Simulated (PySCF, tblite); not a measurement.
# C₄H₇BrN₂Si: geometry, infrared bands and NMR shifts

What infrared bands and NMR shifts should C₄H₇BrN₂Si (`C[SiH2]n1cncc1Br`) show?

Programs: tblite 0.8.0 and PySCF 2.14.0, with density-fitted response routines of our own. Each step states its level of theory. These are calculated values for one molecule in the gas phase, unless marked as measured. Atoms count from 0, in the outputs and in this text.

### Step 1. Starting geometry

15 atoms, charge 0, multiplicity 1; geometry from: force field or distance geometry start.

Bonds of the start (Å): C0–Si1 1.85, Si1–N2 1.81, N2–C3 1.36, C3–N4 1.35, N4–C5 1.34, C5–C6 1.36, C6–Br7 1.91, C6–N2 1.33, C0–H8 1.12, C0–H9 1.12, C0–H10 1.12, Si1–H11 1.45, Si1–H12 1.49, C3–H13 1.07, C5–H14 1.09.

### Step 2. Geometry optimisation with GFN2-xTB

What the job is given:

```
{"job": {"kind": "relax", "xc": "GFN2-xTB", "basis": "xTB"}, "charge": 0, "multiplicity": 1}
C     -2.331300     0.117700    -0.401000
Si    -1.061100     0.016700     0.933700
N      0.592000     0.082200     0.196400
C      1.057800     1.173400    -0.460000
N      2.306700     0.894400    -0.884500
C      2.608000    -0.361300    -0.522200
C      1.530900    -0.856800     0.154000
Br     1.330800    -2.577600     0.946700
H     -2.099700    -0.704100    -1.127800
H     -3.377200     0.077300    -0.012200
H     -2.178200     1.053500    -1.001700
H     -1.279900     1.136200     1.830300
H     -1.160900    -1.290100     1.642200
H      0.492900     2.077400    -0.571300
H      3.564800    -0.830800    -0.744500
```

The run is started by

```sh
> OMP_NUM_THREADS=1 python probes_run.py task.json out
```

This one command runs all jobs of the session in turn.

What it wrote:

```text
step      E/eV     max force
  0    -647.86069    3.149
  1    -648.09748    1.084
  2    -648.14784    0.576
  3    -648.19229    0.478
  4    -648.20822    0.352
  5    -648.21955    0.247
  6    -648.22646    0.274
  7    -648.23391    0.197
  8    -648.23806    0.174
  9    -648.24135    0.158
 10    -648.24396    0.143
 11    -648.24616    0.105
 12    -648.24766    0.109
 13    -648.24866    0.086
 14    -648.24941    0.059
 15    -648.25002    0.058
 16    -648.25061    0.074
 17    -648.25120    0.077
 18    -648.25168    0.059
 19    -648.25197    0.047
 20    -648.25217    0.045
 21    -648.25238    0.041
 22    -648.25266    0.046
 23    -648.25292    0.042
 24    -648.25306    0.029
 25    -648.25312    0.020
 26    -648.25315    0.020
 27    -648.25320    0.022
 28    -648.25325    0.023
 29    -648.25331    0.020
 30    -648.25338    0.023
 31    -648.25344    0.022
 32    -648.25349    0.015
 33    -648.25353    0.014
 34    -648.25355    0.012
 35    -648.25358    0.014
 36    -648.25361    0.012
 37    -648.25364    0.016
 38    -648.25367    0.018
 39    -648.25370    0.016
 40    -648.25375    0.023
 41    -648.25380    0.019
 42    -648.25383    0.017
 43    -648.25386    0.015
 44    -648.25390    0.017
 45    -648.25394    0.024
 46    -648.25399    0.022
 47    -648.25405    0.016
 48    -648.25411    0.024
 49    -648.25419    0.033
 50    -648.25431    0.034
 51    -648.25443    0.030
 52    -648.25452    0.022
 53    -648.25460    0.026
 54    -648.25474    0.040
 55    -648.25506    0.067
 56    -648.25574    0.100
 57    -648.25660    0.100
 58    -648.25727    0.080
 59    -648.25792    0.119
 60    -648.25874    0.060
 61    -648.25925    0.063
 62    -648.26030    0.129
 63    -648.26086    0.072
 64    -648.26156    0.051
 65    -648.26260    0.090
 66    -648.26342    0.077
 67    -648.26437    0.109
 68    -648.26553    0.104
 69    -648.26639    0.103
 70    -648.26773    0.118
 71    -648.26942    0.110
 72    -648.27101    0.156
 73    -648.27194    0.137
 74    -648.27392    0.105
 75    -648.27531    0.081
 76    -648.27674    0.106
 77    -648.27840    0.073
 78    -648.27806    0.211
 79    -648.28037    0.098
 80    -648.28110    0.079
 81    -648.28193    0.068
 82    -648.28259    0.073
 83    -648.28360    0.079
 84    -648.28473    0.077
 85    -648.28634    0.100
 86    -648.28797    0.093
 87    -648.28907    0.071
 88    -648.28990    0.079
 89    -648.29097    0.077
 90    -648.29231    0.085
 91    -648.29333    0.081
 92    -648.29420    0.084
 93    -648.29495    0.070
 94    -648.29556    0.057
 95    -648.29611    0.048
 96    -648.29650    0.051
 97    -648.29693    0.036
 98    -648.29714    0.032
 99    -648.29729    0.039
100    -648.29744    0.037
101    -648.29763    0.038
102    -648.29783    0.030
103    -648.29799    0.026
104    -648.29811    0.032
105    -648.29823    0.036
106    -648.29840    0.038
107    -648.29863    0.036
108    -648.29891    0.045
109    -648.29917    0.048
110    -648.29941    0.045
111    -648.29968    0.049
112    -648.30009    0.056
113    -648.30072    0.086
114    -648.30167    0.135
115    -648.30295    0.150
116    -648.30447    0.092
117    -648.30574    0.127
118    -648.30455    0.260
119    -648.30702    0.114
120    -648.30747    0.075
121    -648.30823    0.053
122    -648.30879    0.063
123    -648.30919    0.058
124    -648.30950    0.049
125    -648.30979    0.037
126    -648.30970    0.119
127    -648.31022    0.043
128    -648.31038    0.025
129    -648.31052    0.017
130    -648.31056    0.015
131    -648.31058    0.015
132    -648.31060    0.012
133    -648.31062    0.013
134    -648.31065    0.014
135    -648.31070    0.018
136    -648.31075    0.019
137    -648.31081    0.019
138    -648.31086    0.019
139    -648.31091    0.014
140    -648.31097    0.026
141    -648.31102    0.015
142    -648.31109    0.014
143    -648.31112    0.016
144    -648.31115    0.016
145    -648.31119    0.018
146    -648.31125    0.020
147    -648.31132    0.023
148    -648.31140    0.025
149    -648.31148    0.021
150    -648.31155    0.018
151    -648.31160    0.009
```

Step by step: (not every step is listed)

| step | energy from step 0 (eV) | largest force (eV/Å) |
| --- | --- | --- |
| 0 | 0.0000 | 3.1488 |
| 1 | -0.2368 | 1.0841 |
| 2 | -0.2871 | 0.5758 |
| 3 | -0.3316 | 0.4780 |
| 4 | -0.3475 | 0.3517 |
| 5 | -0.3589 | 0.2472 |
| 6 | -0.3658 | 0.2735 |
| 7 | -0.3732 | 0.1969 |
| 8 | -0.3774 | 0.1739 |
| 21 | -0.3917 | 0.0412 |
| 34 | -0.3929 | 0.0117 |
| 47 | -0.3934 | 0.0158 |
| 60 | -0.3981 | 0.0597 |
| 73 | -0.4112 | 0.1370 |
| 86 | -0.4273 | 0.0932 |
| 99 | -0.4366 | 0.0388 |
| 112 | -0.4394 | 0.0562 |
| 125 | -0.4491 | 0.0371 |
| 138 | -0.4502 | 0.0191 |
| 146 | -0.4506 | 0.0198 |
| 147 | -0.4506 | 0.0226 |
| 148 | -0.4507 | 0.0246 |
| 149 | -0.4508 | 0.0214 |
| 150 | -0.4509 | 0.0177 |
| 151 | -0.4509 | 0.0094 |

Distances of close pairs at the start and the end, largest changes first:

| bond | before (Å) | after (Å) | change (Å) |
| --- | --- | --- | --- |
| C3–N4 | 1.348 | 1.299 | -0.049 |
| C0–Si1 | 1.845 | 1.893 | +0.048 |
| Si1–N2 | 1.811 | 1.769 | -0.042 |
| N2–C6 | 1.329 | 1.370 | +0.041 |
| C6–Br7 | 1.905 | 1.870 | -0.035 |
| C0–H10 | 1.122 | 1.088 | -0.035 |
| C0–H8 | 1.121 | 1.087 | -0.034 |
| C0–H9 | 1.117 | 1.086 | -0.031 |

The end geometry stands in the next job.

### Step 3. Infrared spectrum with GFN2-xTB

What the job is given:

```
{"job": {"kind": "ir", "xc": "GFN2-xTB", "basis": "xTB"}, "charge": 0, "multiplicity": 1}
C     -2.282484    -0.290006    -0.448368
Si    -1.087378     0.238684     0.920890
N      0.552676     0.259704     0.257233
C      1.354677     1.329231     0.002200
N      2.509994     1.001698    -0.494124
C      2.507761    -0.354650    -0.585667
C      1.310192    -0.814958    -0.126655
Br     0.658905    -2.561407     0.022118
H     -2.117092    -1.319287    -0.756748
H     -3.309546    -0.212436    -0.105484
H     -2.178834     0.340153    -1.329163
H     -1.255833     1.632750     1.326872
H     -1.055554    -0.674347     2.061623
H      1.041851     2.333960     0.198661
H      3.346252    -0.901101    -0.965301
```

What it wrote:

```text
mode    cm-1     km/mol
  1      57.1      0.11
  2      91.8      0.45
  3     111.8      0.38
  4     133.2      1.38
  5     181.3      5.99
  6     235.6      0.86
  7     285.9      6.71
  8     355.4      5.02
  9     464.7     56.43
 10     480.5     32.05
 11     587.2      4.94
 12     617.9     27.39
 13     638.6     11.42
 14     699.0    118.45
 15     765.0     53.60
 16     772.1    207.55
 17     796.5      4.33
 18     816.0      0.77
 19     824.8     85.41
 20     840.8    233.82
 21     896.3     34.76
 22    1002.8     16.98
 23    1092.9     25.95
 24    1142.7     18.98
 25    1259.7     76.95
 26    1277.7     50.15
 27    1359.8     89.09
 28    1369.1     27.57
 29    1462.1     27.86
 30    1463.2    114.53
 31    1471.0      0.96
 32    1517.1     27.89
 33    2286.6    390.83
 34    2296.7    136.92
 35    3021.9     10.01
 36    3033.7     16.96
 37    3051.7     14.14
 38    3182.3     13.91
 39    3187.2      4.80
```

Which atoms move in the most intense modes:

| cm⁻¹ | km/mol | atoms |
| --- | --- | --- |
| 699 | 118.5 | H11 44 %, H12 30 %, C0 12 % |
| 772 | 207.6 | Si1 33 %, C0 27 %, H12 16 %, H11 14 % |
| 825 | 85.4 | H10 38 %, H8 31 %, C0 17 % |
| 841 | 233.8 | H9 36 %, H8 16 %, C0 14 % |
| 1360 | 89.1 | N2 29 %, C6 19 %, N4 18 %, C5 17 % |
| 1463 | 114.5 | C6 27 %, C3 21 %, C5 15 % |
| 2287 | 390.8 | H12 50 %, H11 46 % |
| 2297 | 136.9 | H11 51 %, H12 47 % |

### Step 4. Shielding tensors: PBE0/pcSseg-1

Settings changed since step 3:

```diff
@@ -1,2 +1,2 @@
-{"job": {"kind": "ir", "xc": "GFN2-xTB", "basis": "xTB"}, "charge": 0, "multiplicity": 1}
+{"job": {"kind": "nmr", "xc": "PBE0", "basis": "pcSseg-1"}, "charge": 0, "multiplicity": 1}
 C     -2.282484    -0.290006    -0.448368
```

With the program's defaults for keys left out, this is: GIAO PBE0/pcSseg-1 NMR shielding, non-relativistic, gas phase.

What it wrote:

```text
coarse grid: 62008 points
cycle   1  E = -3128.6940195459  dE =  1.511e-01  |g| = 8.375e-01  |ddm| = 3.874e+00
cycle   2  E = -3128.6100805813  dE =  8.394e-02  |g| = 8.533e-01  |ddm| = 1.249e+00
cycle   3  E = -3128.7313066784  dE = -1.212e-01  |g| = 3.685e-01  |ddm| = 1.086e+00
cycle   4  E = -3128.7609046389  dE = -2.960e-02  |g| = 8.937e-02  |ddm| = 3.424e-01
cycle   5  E = -3128.7624167774  dE = -1.512e-03  |g| = 2.021e-02  |ddm| = 8.087e-02
cycle   6  E = -3128.7625003942  dE = -8.362e-05  |g| = 6.136e-03  |ddm| = 1.996e-02
cycle   7  E = -3128.7625077283  dE = -7.334e-06  |g| = 1.813e-03  |ddm| = 5.969e-03
final grid: 129424 points
cycle   8  E = -3128.7625129338  dE =  5.532e-07  |g| = 2.445e-03  |ddm| = 3.836e-03
cycle   9  E = -3128.7625114859  dE =  1.448e-06  |g| = 3.558e-03  |ddm| = 4.242e-03
cycle  10  E = -3128.7625142612  dE = -2.775e-06  |g| = 3.077e-04  |ddm| = 2.551e-03
cycle  11  E = -3128.7625142836  dE = -2.242e-08  |g| = 4.868e-05  |ddm| = 2.746e-04
cycle  12  E = -3128.7625142840  dE = -4.102e-10  |g| = 1.642e-05  |ddm| = 4.846e-05
converged SCF energy = -3128.7625142840

GIAO shielding tensors (ppm)
atom      isotropic    diamagn.    paramagn.     s11        s22        s33       span
  0 C      188.930     254.003     -65.073    179.696    190.442    196.653     16.956
  1 Si     379.043     881.183    -502.140    339.945    389.551    407.632     67.687
  2 N       72.736     331.646    -258.910    -25.964     67.179    176.994    202.957
  3 C       42.268     250.517    -208.249    -30.556     52.057    105.304    135.860
  4 N      -47.304     334.857    -382.161   -271.754   -108.416    238.257    510.010
  5 C       47.797     254.605    -206.808    -30.330     55.356    118.364    148.694
  6 C       64.689     250.559    -185.870    -11.057    101.908    103.216    114.273
  7 Br    2236.237    3122.539    -886.302   1710.473   2123.179   2875.059   1164.586
  8 H       30.382      31.157      -0.776     23.890     30.935     36.320     12.429
  9 H       31.595      28.352       3.243     27.079     27.557     40.149     13.070
 10 H       31.263      31.374      -0.111     26.928     28.899     37.962     11.034
 11 H       26.669      30.258      -3.589     22.234     25.602     32.170      9.935
 12 H       26.341      29.329      -2.988     22.220     25.950     30.854      8.634
 13 H       24.332      30.685      -6.353     19.886     24.588     28.521      8.635
 14 H       24.330      31.336      -7.006     20.610     23.372     29.008      8.398
```

Run time: 42 s. Hardware: 1 thread of Arm Neoverse V1, shared host; peak memory 1 GiB.

Shifts follow as δ = σ(reference) − σ, with reference shieldings (ppm) from runs at the same level and on the same kind of geometry: ¹H TMS 31.72, ¹³C TMS 186.9, ²⁹Si TMS 349.2, ¹⁵N NH3 267.7, ⁷⁹Br HBr 2622. The references are single molecules in the gas phase, so shifts against H2O, NH3, PH3, H3PO4 or CFCl3 are not on the usual liquid scales and can be off by tens of ppm. Atoms listed in one row are averaged.

| atoms | environment | σ (ppm) | δ (ppm) | δ scaled to CDCl3 |
| --- | --- | --- | --- | --- |
| C3 | aromatic CH between two ring heteroatoms | 42.3 | 144.7 | 139.3 |
| C5 | aromatic CH next to a ring nitrogen | 47.8 | 139.1 | 133.9 |
| C6 | aromatic carbon bearing bromine | 64.7 | 122.2 | 102.5 |
| C0 | methyl carbon bonded to Si | 188.9 | -2.0 | -3.9 |
| H14 | hydrogen on an aromatic CH next to a ring nitrogen | 24.33 | 7.39 | 7.07 |
| H13 | hydrogen on an aromatic CH between two ring heteroatoms | 24.33 | 7.39 | 7.07 |
| H11, H12 | hydrogen on a silicon bonded to C, N | 26.51 | 5.21 | – |
| H8, H9, H10 | hydrogen on a methyl carbon bonded to Si | 31.08 | 0.64 | 0.71 |
| Si1 | silicon bonded to C, N, 2 H | 379.0 | -29.9 | – |
| N4 | pyridine-type nitrogen of an azole | -47.3 | 315.0 | – |
| N2 | pyrrole-type ring nitrogen | 72.7 | 195.0 | – |
| Br7 | bromine bonded to C | 2236 | 386 | – |

The scaled column applies a straight-line fit of computed shieldings to shifts measured in CDCl3, with any fitted terms for Cl, Br or S neighbours (root-mean-square error 0.16 ppm for H, 1.9 ppm for C).

Charges from the same density, by scheme (e):

| atoms | Mulliken | IAO | Hirshfeld | ESP fit |
| --- | --- | --- | --- | --- |
| C0 | -0.63 | -0.73 | -0.21 | -0.45 |
| Si1 | 0.78 | 0.89 | 0.40 | 0.58 |
| N2 | -0.71 | -0.36 | -0.11 | 0.06 |
| C3 | 0.31 | 0.04 | 0.04 | 0.18 |
| N4 | -0.39 | -0.32 | -0.20 | -0.57 |
| C5 | 0.07 | -0.10 | -0.05 | 0.32 |
| C6 | 0.17 | -0.07 | 0.00 | -0.42 |
| Br7 | -0.10 | 0.05 | 0.03 | 0.03 |

Mayer bond orders: C0–Si1 0.98, Si1–N2 0.75, N2–C3 1.16, C3–N4 1.64, N4–C5 1.33, C5–C6 1.51, C6–Br7 1.00, C6–N2 1.09.

Ring of atoms N2, C3, N4, C5, C6: NICS(0) -12.1, NICS(1) -10.7, NICS(1)zz -27.9 ppm (means of both faces).

### Step 5. Summary of results

| quantity | value |
| --- | --- |
| strongest single infrared mode (GFN2-xTB) | 2287 cm⁻¹, 391 km/mol |
| zero-point energy (GFN2-xTB) | 64.5 kcal/mol |
| ¹³C shifts against TMS (PBE0/pcSseg-1) | 144.7, 139.1, 122.2, -2.0 ppm |
| ¹H shifts against TMS (PBE0/pcSseg-1, means over atoms taken as alike) | 7.39, 7.39, 5.21, 0.64 ppm |
| ²⁹Si shifts against TMS (PBE0/pcSseg-1) | -29.9 ppm |
| ¹⁵N shifts against NH3 (PBE0/pcSseg-1) | 315.0, 195.0 ppm |
| ⁷⁹Br shifts against HBr (PBE0/pcSseg-1) | 386 ppm |

What this shows: Over 151 steps the energy fell by 0.451 eV; of the close pairs, C3–N4 changed most, 1.348 to 1.299 Å. All 39 modes are real, so the xTB geometry is a minimum. The strongest single mode, at 2287 cm⁻¹, moves mainly H12 and H11. GFN2-xTB is a fitted tight-binding method: band positions and strengths are rough. Its intensities can rank the bands wrongly. C6 stands next to heavy halogen, whose spin-orbit shielding this run leaves out, so the computed shift lies too far downfield, most of all for carbon beside Br or I. At PBE0/pcSseg-1: Shielding is most anisotropic at Br7 (span 1165 ppm, paramagnetic term -886 ppm). NICS(1)zz of -28 ppm above the planar ring from N2 marks a diatropic (aromatic) ring current. Spin-orbit coupling is left out, which matters for shieldings and couplings at and beside the heavy atoms.
